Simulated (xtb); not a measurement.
# A workflow on CH5GeNS (SMILES [NH2][GeH2][CH]=S), part 2 of 2

xtb 6.7.1.

### 3 An optimisation with harmonic vibrations at GFN0-xTB (run 3)

Contents of struc.xyz:

```xyz
9

N     -0.61167     1.05935    -1.06537
Ge     0.68699     0.00976    -0.29068
C      0.00306    -0.84321     1.33942
S     -0.26117    -2.43553     1.58926
H     -1.17334     1.68530    -0.43268
H     -1.20725     0.69671    -1.80067
H      1.02336    -0.98756    -1.39262
H      1.83622     0.94433    -0.04669
H     -0.30656    -0.15274     2.14870
```

The run is started by

```sh
$ xtb struc.xyz --gfn 0 -c 0 --ohess tight > run.log
```

What it wrote, shortened:

```text
* xtb version 6.7.1
[...]
          :  # basis functions                  38          :
[...]
          :  # electrons                        24          :
[...]
 Zeroth order Hamiltonian       ...        0 min,  0.000 sec ( 11.646%)
[...]
   *** GEOMETRY OPTIMIZATION CONVERGED AFTER 20 ITERATIONS ***
[...]
         ::                     SUMMARY                     ::
         :::::::::::::::::::::::::::::::::::::::::::::::::::::
         :: total energy             -13.098575690599 Eh    ::
         :: gradient norm              0.000208619908 Eh/a0 ::
         :: HOMO-LUMO gap              1.623302181003 eV    ::
         ::.................................................::
         :: H0 energy                -13.029865895413 Eh    ::
         :: repulsion energy           0.116550694866 Eh    ::
         :: electrostat energy        -0.183035680690 Eh    ::
         :: -> Gsolv                   0.000000000000 Eh    ::
         ::    -> Gsasa                0.000000000000 Eh    ::
         ::    -> Gshift               0.000000000000 Eh    ::
         :: dispersion energy         -0.002224809363 Eh    ::
         :: short-range corr.         -0.000000000000 Eh    ::
         :: add. restraining           0.000000000000 Eh    ::
         :: total charge              -0.000000000000 e     ::
         :::::::::::::::::::::::::::::::::::::::::::::::::::::
[...]
        12        2.0000           -0.3879169             -10.5558 (HOMO)
        13                         -0.3282616              -8.9325 (LUMO)
[...]
     #   Z          covCN         q      C6AA      α(0)
     1   7 N        2.551    -1.271    67.051    12.257
     2  32 Ge       3.658     0.758   171.393    23.362
     3   6 C        2.786    -0.325    39.189    10.221
     4  16 S        1.041    -0.054   141.142    20.097
     5   1 H        0.860     0.429     0.429     1.026
     6   1 H        0.860     0.435     0.421     1.017
     7   1 H        0.937    -0.061     4.374     3.270
     8   1 H        0.937    -0.073     4.701     3.390
     9   1 H        0.923     0.162     1.315     1.793
[...]
          | TOTAL ENERGY              -13.098575690599 Eh   |
          | TOTAL ENTHALPY            -13.037065519661 Eh   |
          | TOTAL FREE ENERGY         -13.077331795028 Eh   |
          | GRADIENT NORM               0.000208619908 Eh/α |
[...]
```

Standard error:

```text
normal termination of xtb
```

It also wrote xtbopt.xyz:

```text
9
 energy: -13.098575690599 gnorm: 0.000208619908 xtb: 6.7.1
N           -0.62363709374231        1.00616475814349       -1.09655092464769
Ge           0.70173211541777        0.01827543684914       -0.29047385846755
C           -0.01950275397765       -0.85657520260384        1.31621876079990
S           -0.31419946768149       -2.44745047281998        1.47884957174299
H           -0.91543331452784        1.89239236084088       -0.70012395846931
H           -1.43881920988683        0.52589130150162       -1.46103710868435
H            1.11134948297462       -0.97843550201729       -1.34170392045077
H            1.78069769538176        1.03388761092148       -0.02935282764177
H           -0.29254740758383       -0.21774015162599        2.17284434315371
```

Wall time 0.22 s (1 thread of Intel Xeon Platinum 8488C (Sapphire Rapids), shared host).

### 4 An optimisation with harmonic vibrations at GFN0-xTB (run 4)

Contents of input.inp:

```
$chrg 0
$spin 0
$end
```

Contents of input.xyz:

```xyz
9

N     -0.59632     1.08527    -1.16880
Ge     0.52828    -0.10650    -0.41085
C     -0.03900    -0.77516     1.36641
S      0.76272    -1.90989     2.19257
H     -1.51228     0.76037    -1.44423
H     -0.69413     1.98818    -0.72706
H      0.63893    -1.25939    -1.35679
H      1.85014     0.58089    -0.27615
H     -0.93835    -0.36376     1.82491
```

The run is started by

```sh
$ xtb input.xyz --ohess tight --gfn 0 --input input.inp --parallel 1 | tee input.out
```

What it wrote, shortened:

```text
* xtb version 6.7.1
[...]
          :  # basis functions                  38          :
[...]
          :  # electrons                        24          :
[...]
 Zeroth order Hamiltonian       ...        0 min,  0.000 sec ( 11.175%)
[...]
   *** GEOMETRY OPTIMIZATION CONVERGED AFTER 38 ITERATIONS ***
[...]
         ::                     SUMMARY                     ::
         :::::::::::::::::::::::::::::::::::::::::::::::::::::
         :: total energy             -13.098574885429 Eh    ::
         :: gradient norm              0.000370181860 Eh/a0 ::
         :: HOMO-LUMO gap              1.622657885529 eV    ::
         ::.................................................::
         :: H0 energy                -13.029727568014 Eh    ::
         :: repulsion energy           0.116471203202 Eh    ::
         :: electrostat energy        -0.183096647543 Eh    ::
         :: -> Gsolv                   0.000000000000 Eh    ::
         ::    -> Gsasa                0.000000000000 Eh    ::
         ::    -> Gshift               0.000000000000 Eh    ::
         :: dispersion energy         -0.002221873074 Eh    ::
         :: short-range corr.         -0.000000000000 Eh    ::
         :: add. restraining           0.000000000000 Eh    ::
         :: total charge              -0.000000000000 e     ::
         :::::::::::::::::::::::::::::::::::::::::::::::::::::
[...]
        12        2.0000           -0.3878964             -10.5552 (HOMO)
        13                         -0.3282648              -8.9325 (LUMO)
[...]
     #   Z          covCN         q      C6AA      α(0)
     1   7 N        2.551    -1.272    67.091    12.261
     2  32 Ge       3.657     0.758   171.394    23.362
     3   6 C        2.786    -0.325    39.191    10.222
     4  16 S        1.041    -0.054   141.154    20.098
     5   1 H        0.860     0.435     0.421     1.017
     6   1 H        0.860     0.429     0.430     1.027
     7   1 H        0.937    -0.062     4.381     3.273
     8   1 H        0.937    -0.072     4.681     3.383
     9   1 H        0.923     0.162     1.312     1.792
[...]
          | TOTAL ENERGY              -13.098574885429 Eh   |
          | TOTAL ENTHALPY            -13.037073298669 Eh   |
          | TOTAL FREE ENERGY         -13.077326022765 Eh   |
          | GRADIENT NORM               0.000370181860 Eh/α |
[...]
```

Standard error:

```text
normal termination of xtb
```

It also wrote vibspectrum:

```text
$vibrational spectrum
#  mode     symmetry     wave number   IR intensity    selection rules
#                         cm**(-1)      (km*mol⁻¹)        IR
     1                      -0.00         0.00000          -
     2                      -0.00         0.00000          -
     3                      -0.00         0.00000          -
     4                       0.00         0.00000          -
     5                       0.00         0.00000          -
     6                       0.00         0.00000          -
     7        a             47.08         2.08783         YES
     8        a            130.20         9.34182         YES
     9        a            147.86        19.28031         YES
    10        a            191.02        12.31523         YES
    11        a            380.74         1.74103         YES
    12        a            408.71       313.12396         YES
    13        a            515.59         8.00714         YES
    14        a            540.26         8.05644         YES
    15        a            566.95        10.21247         YES
    16        a            619.03        22.51871         YES
    17        a            666.32        21.74656         YES
    18        a            709.57         9.41801         YES
    19        a            772.35         3.71466         YES
    20        a           1027.20         2.09582         YES
    21        a           1194.56         9.42365         YES
    22        a           1397.35        53.12748         YES
    23        a           2200.71        24.72866         YES
    24        a           2221.66        38.21082         YES
    25        a           2855.64         0.89278         YES
    26        a           3367.39       114.84548         YES
    27        a           3407.30         0.94325         YES
$end
```

It also wrote xtbopt.xyz:

```text
9
 energy: -13.098574885429 gnorm: 0.000370181860 xtb: 6.7.1
N           -0.66533362849937        0.94549940653923       -1.13642716268128
Ge           0.66630107321959       -0.05781993000778       -0.36044956383908
C            0.05767839164270       -0.72286616420075        1.38705189898954
S           -0.26738884704163       -2.27354079754433        1.75404066429270
H           -1.53517224335749        0.49328523779901       -1.39473111824216
H           -0.86969416904920        1.87706712014127       -0.79234282105754
H            0.90795769571101       -1.17591219118428       -1.33893259806507
H            1.82794361503402        0.89685075167537       -0.30324956134254
H           -0.12230188757231        0.01744656685213        2.18505026196281
```

Run time: 0.27 s. Hardware: 1 thread of Intel Xeon Platinum 8488C (Sapphire Rapids), shared host.

### 5 What came out

The summary covers parts 1 to 2.

| quantity | value |
| --- | --- |
| run 1, GFN0-xTB: total energy at the end | -13.09762 Eh |
| run 1, GFN0-xTB: dipole moment | 1.92 D |
| run 1, GFN0-xTB: HOMO energy | -10.55 eV |
| run 1, GFN0-xTB: LUMO energy | -8.93 eV |
| run 1, GFN0-xTB: HOMO–LUMO gap | 1.62 eV |
| run 1, GFN0-xTB: dispersion energy | -5.84 kJ/mol |
| run 1, GFN0-xTB: mean polarisability (D4 model) | 76.6 bohr³ |
| run 3, GFN0-xTB: total energy at the end | -13.09858 Eh |
| run 3, GFN0-xTB: dipole moment | 2.41 D |
| run 3, GFN0-xTB: HOMO energy | -10.56 eV |
| run 3, GFN0-xTB: mean polarisability (D4 model) | 76.4 bohr³ |
| run 3, GFN0-xTB: lowest harmonic wavenumber | 45 cm⁻¹ |
| run 3, GFN0-xTB: highest harmonic wavenumber | 3408 cm⁻¹ |
| run 3, GFN0-xTB: zero-point energy | 139.8 kJ/mol |
| run 4, GFN0-xTB: total energy at the end | -13.09857 Eh |
| run 4, GFN0-xTB: dipole moment | 2.39 D |
| run 4, GFN0-xTB: dispersion energy | -5.83 kJ/mol |
| run 4, GFN0-xTB: lowest harmonic wavenumber | 47 cm⁻¹ |
| run 4, GFN0-xTB: highest harmonic wavenumber | 3407 cm⁻¹ |

What this shows: All 21 modes (run 3, GFN0-xTB) are real, so the shape is a minimum at this level. All 21 modes (run 4, GFN0-xTB) are real, so the shape is a minimum at this level.
